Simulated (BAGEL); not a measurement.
# UHF/3-21G (density fitting with qzvpp-jkfit) run of SiNH3ClO (SMILES [NH][SiH](O)Cl)

Aim: the energy change on altering one bond length of SiNH3ClO at UHF/3-21G (density fitting with qzvpp-jkfit), from 2 runs. 

Program for the calculation: BAGEL 1.2.2.

2 further runs of the same task are left out: 1 that didn't finish, 1 set aside as unsound or not needed. Runs told in other sessions of the task aren't counted.

### 1 The molecule

The species is SiNH3ClO (7 atoms), meant as a doublet with charge 0. SMILES: `[NH][SiH](O)Cl`. The shape is that of a PBE0-D4/def2-TZVP optimisation. This is one conformer, not always the lowest.

Bond lengths: N1–Si2 1.738 Å, Si2–O3 1.624 Å, Si2–Cl4 2.056 Å, N1–H5 1.022 Å, Si2–H6 1.475 Å, O3–H7 0.960 Å. Angles: N1–Si2–O3 110.0°, N1–Si2–Cl4 103.5°, O3–Si2–Cl4 112.0°, N1–Si2–H6 116.4°, O3–Si2–H6 106.1°, Cl4–Si2–H6 109.1°, Si2–N1–H5 114.8°, Si2–O3–H7 118.0°.

### 2 The energy at UHF/3-21G (density fitting with qzvpp-jkfit)

Contents of input.json:

```json
{ "bagel": [

{
  "title": "molecule",
  "basis": "3-21g",
  "df_basis": "qzvpp-jkfit",
  "angstrom": true,
  "geometry": [
    { "atom": "N", "xyz": [      -0.309900,       1.111500,      -0.879100 ] },
    { "atom": "Si", "xyz": [      -0.073900,      -0.114300,       0.330400 ] },
    { "atom": "O", "xyz": [       1.465600,      -0.630300,       0.304800 ] },
    { "atom": "Cl", "xyz": [      -1.390000,      -1.593900,      -0.221000 ] },
    { "atom": "H", "xyz": [      -1.151500,       1.677300,      -0.756300 ] },
    { "atom": "H", "xyz": [      -0.348600,       0.280200,       1.724700 ] },
    { "atom": "H", "xyz": [       1.869600,      -0.798400,      -0.549200 ] }
  ]
},

{
  "title": "uhf",
  "nopen": 1
},

{
  "title": "print",
  "file": "orbitals.molden",
  "orbitals": true
}

]}
```

Run with:

```bash
$ BAGEL_NUM_THREADS=1 BAGEL input.json > input.out
```

The log of the run:

```text
* using 1 threads per process

  ===============================================================
  ===============================================================

  *** Geometry ***

  { "atom" : "N", "xyz" : [     -0.585626,      2.100431,     -1.661258 ] },
  { "atom" : "Si", "xyz" : [     -0.139651,     -0.215996,      0.624366 ] },
  { "atom" : "O", "xyz" : [      2.769583,     -1.191094,      0.575989 ] },
  { "atom" : "Cl", "xyz" : [     -2.626719,     -3.012034,     -0.417629 ] },
  { "atom" : "H", "xyz" : [     -2.176020,      3.169638,     -1.429200 ] },
  { "atom" : "H", "xyz" : [     -0.658759,      0.529501,      3.259211 ] },
  { "atom" : "H", "xyz" : [      3.533032,     -1.508757,     -1.037838 ] },

  Number of auxiliary basis functions:      464

  Since a DF basis is specified, we compute 2- and 3-index integrals:
    o Being stored without compression. Storage requirement is 0.009 GB

  Number of basis functions:       50
  Number of electrons      :       49

    * METHOD: MOLECULE                             0.12

  *** Open-shell HF ***

  === Nuclear Repulsion ===
   216.9330652854

      * DIIS with orbital gradients will be used.

  === UHF iteration (3-21g) ===
      0       -874.92107477          0.05122482           0.05
      1       -875.04686607          0.02738574           0.05
      2       -875.07351407          0.01599574           0.05
      3       -875.08422188          0.00123937           0.05
      4       -875.08459279          0.00056191           0.05
      5       -875.08473009          0.00031495           0.05
      6       -875.08481245          0.00026365           0.05
      7       -875.08489540          0.00021611           0.05
      8       -875.08497902          0.00014625           0.05
      9       -875.08503268          0.00005840           0.05
     10       -875.08504668          0.00002410           0.05
     11       -875.08504956          0.00001140           0.05
     12       -875.08504992          0.00000546           0.05
     13       -875.08504998          0.00000156           0.05
     14       -875.08504999          0.00000084           0.05
     15       -875.08504999          0.00000060           0.05
     16       -875.08504999          0.00000052           0.05
     17       -875.08504999          0.00000045           0.05
     18       -875.08504999          0.00000035           0.05
     19       -875.08504999          0.00000019           0.05
     20       -875.08504999          0.00000009           0.05
     21       -875.08504999          0.00000004           0.05
     22       -875.08504999          0.00000002           0.05
     23       -875.08504999          0.00000001           0.05
    * SCF iteration converged.

    * S^2 (UHF) is 0.7564

    * Permanent dipole moment:
           (   -0.017575,    -0.849988,    -0.054471) a.u.

    * METHOD: UHF                                  1.28

    * METHOD: PRINT                                0.00

  ===============================================================
```

Wall time 1.6 s (1 thread of Arm Neoverse V2, shared host).

### 3 The distorted shape

Contents of job.json:

```json
{ "bagel" : [

{
  "title" : "molecule",
  "basis" : "3-21g",
  "df_basis" : "qzvpp-jkfit",
  "angstrom" : true,
  "geometry" : [
    { "atom" : "N", "xyz" : [    0.110918,    0.828588,   -0.940503 ] },
    { "atom" : "Si", "xyz" : [    0.346918,   -0.397212,    0.268997 ] },
    { "atom" : "O", "xyz" : [    1.886418,   -0.913212,    0.243397 ] },
    { "atom" : "Cl", "xyz" : [   -0.969182,   -1.876812,   -0.282403 ] },
    { "atom" : "H", "xyz" : [   -1.151500,    1.677300,   -0.756300 ] },
    { "atom" : "H", "xyz" : [    0.072218,   -0.002712,    1.663297 ] },
    { "atom" : "H", "xyz" : [    2.290418,   -1.081312,   -0.610603 ] }
  ]
},
{ "title" : "uhf", "nopen" : 1 },
{ "title" : "print", "file" : "orbitals.molden", "orbitals" : true }

]}
```

Run with:

```bash
$ BAGEL_NUM_THREADS=1 BAGEL job.json > job.out
```

The log of the run:

```text
* using 1 threads per process

  ===============================================================
  ===============================================================

  *** Geometry ***

  { "atom" : "N", "xyz" : [      0.209605,      1.565804,     -1.777293 ] },
  { "atom" : "Si", "xyz" : [      0.655580,     -0.750622,      0.508331 ] },
  { "atom" : "O", "xyz" : [      3.564813,     -1.725721,      0.459954 ] },
  { "atom" : "Cl", "xyz" : [     -1.831489,     -3.546661,     -0.533664 ] },
  { "atom" : "H", "xyz" : [     -2.176020,      3.169638,     -1.429200 ] },
  { "atom" : "H", "xyz" : [      0.136472,     -0.005125,      3.143176 ] },
  { "atom" : "H", "xyz" : [      4.328263,     -2.043384,     -1.153872 ] },

  Number of auxiliary basis functions:      464

  Since a DF basis is specified, we compute 2- and 3-index integrals:
    o Being stored without compression. Storage requirement is 0.009 GB

  Number of basis functions:       50
  Number of electrons      :       49

    * METHOD: MOLECULE                             0.12

  *** Open-shell HF ***

  === Nuclear Repulsion ===
   214.9056157618

      * DIIS with orbital gradients will be used.

  === UHF iteration (3-21g) ===
      0       -874.84175369          0.05071482           0.05
      1       -874.95792946          0.02825229           0.05
      2       -874.98583672          0.01718893           0.05
      3       -874.99879989          0.00121909           0.05
      4       -874.99985537          0.00048970           0.05
      5       -875.00052685          0.00027714           0.05
      6       -875.00139100          0.00021905           0.05
      7       -875.00233137          0.00019471           0.05
      8       -875.00385113          0.00017894           0.05
      9       -875.00514398          0.00016561           0.05
     10       -875.00614973          0.00013601           0.05
     11       -875.00722069          0.00012894           0.05
     12       -875.00710862          0.00009733           0.05
     13       -875.00720689          0.00008387           0.05
     14       -875.00736492          0.00006251           0.05
     15       -875.00749275          0.00002580           0.05
     16       -875.00749520          0.00001581           0.05
     17       -875.00749491          0.00001064           0.05
     18       -875.00749500          0.00000847           0.05
     19       -875.00749498          0.00000701           0.05
     20       -875.00749533          0.00000466           0.05
     21       -875.00749555          0.00000294           0.05
     22       -875.00749570          0.00000162           0.05
     23       -875.00749572          0.00000118           0.05
     24       -875.00749573          0.00000079           0.05
     25       -875.00749573          0.00000041           0.05
     26       -875.00749573          0.00000025           0.05
     27       -875.00749573          0.00000020           0.05
     28       -875.00749573          0.00000013           0.05
     29       -875.00749573          0.00000008           0.05
     30       -875.00749573          0.00000007           0.05
     31       -875.00749573          0.00000005           0.05
     32       -875.00749573          0.00000004           0.05
     33       -875.00749573          0.00000003           0.05
     34       -875.00749573          0.00000001           0.05
     35       -875.00749573          0.00000001           0.05
    * SCF iteration converged.

    * S^2 (UHF) is 1.0597

    * Permanent dipole moment:
           (   -0.209012,    -0.692706,    -0.047278) a.u.

    * METHOD: UHF                                  1.81

    * METHOD: PRINT                                0.01

  ===============================================================
```

Wall time 2.1 s (1 thread of Arm Neoverse V2, shared host).

### 4 Summary of results

At UHF/3-21G (density fitting with qzvpp-jkfit):

| quantity | value |
| --- | --- |
| first shape: total energy | -875.08505 Eh |
| first shape: dipole moment | 2.17 D |
| first shape: ⟨S²⟩ | 0.756 |
| distorted shape: total energy | -875.00750 Eh |
| distorted shape: dipole moment | 1.84 D |
| distorted shape: ⟨S²⟩ | 1.060 |
| energy change with the N1–H5 bond stretched from 1.022 to 1.532 Å | 2.110 eV |

With the N1–H5 bond stretched from 1.022 to 1.532 Å the energy rises by 2.11 eV (204 kJ/mol). The first shape isn't relaxed at this level, so the change isn't measured from a minimum. ⟨S²⟩ (distorted shape) is 1.06 where a pure doublet has 0.75: the reference is spin-contaminated.
